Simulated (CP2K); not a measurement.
Crystal: NiMoIrPdW.

```xyz
5
Lattice="2.7401 0.0000 0.0000 0.0000 2.7401 0.0000 1.3700 -1.3700 9.7165" Properties=species:S:1:pos:R:3 pbc="T T T"
Ni    1.3700    1.3700    5.8567
Mo    2.7401    0.0000    7.5940
Pd    2.7401    0.0000    4.0207
Ir    1.3700    1.3700    1.9542
W     2.7401    0.0000    0.0845
```

The cell was built by a generator and needn't be a form met in nature.

Program: CP2K 2026.2. Alike in all runs: task band structure; potentials or basis GTH_POTENTIALS Ni GTH-PBE-q18, Pd GTH-PBE-q18, Ir GTH-PBE-q17, W GTH-PBE-q14; POTENTIAL_UZH Mo GTH-PBE-q14; TZVP-MOLOPT-SR-GTH, TZVP-MOLOPT-PBE-GTH basis; spin collinear, ferromagnetic start; cell as given; k mesh 10 × 10 × 10; smearing fermi-dirac 0.05 eV.

**Question.** Order these runs on this cell by their pressure, lowest first.
A. level RPBE
B. level LDA
C. level r2SCAN
D. level PBEsol

**Answer.** B (-13.7 GPa), D (-9.0 GPa), C (-5.7 GPa), A (3.4 GPa).

Caveats: the potentials were made for another functional, which shifts forces and pressure; the basis of atomic orbitals isn't converged, which shifts pressures, moduli and gaps.

Runs at the PBE level aren't shown here.

Wall-clock times with 5 atoms in the input: LDA band structure, 3.9 min; PBEsol band structure, 4.4 min; RPBE band structure, 4.8 min; r2SCAN band structure, 31 min. They ran on 5 MPI ranks of Intel Xeon 6975P-C (Granite Rapids). The times give a sense of scale, and aren't a controlled comparison. The hosts were shared with other jobs, which can slow a run.
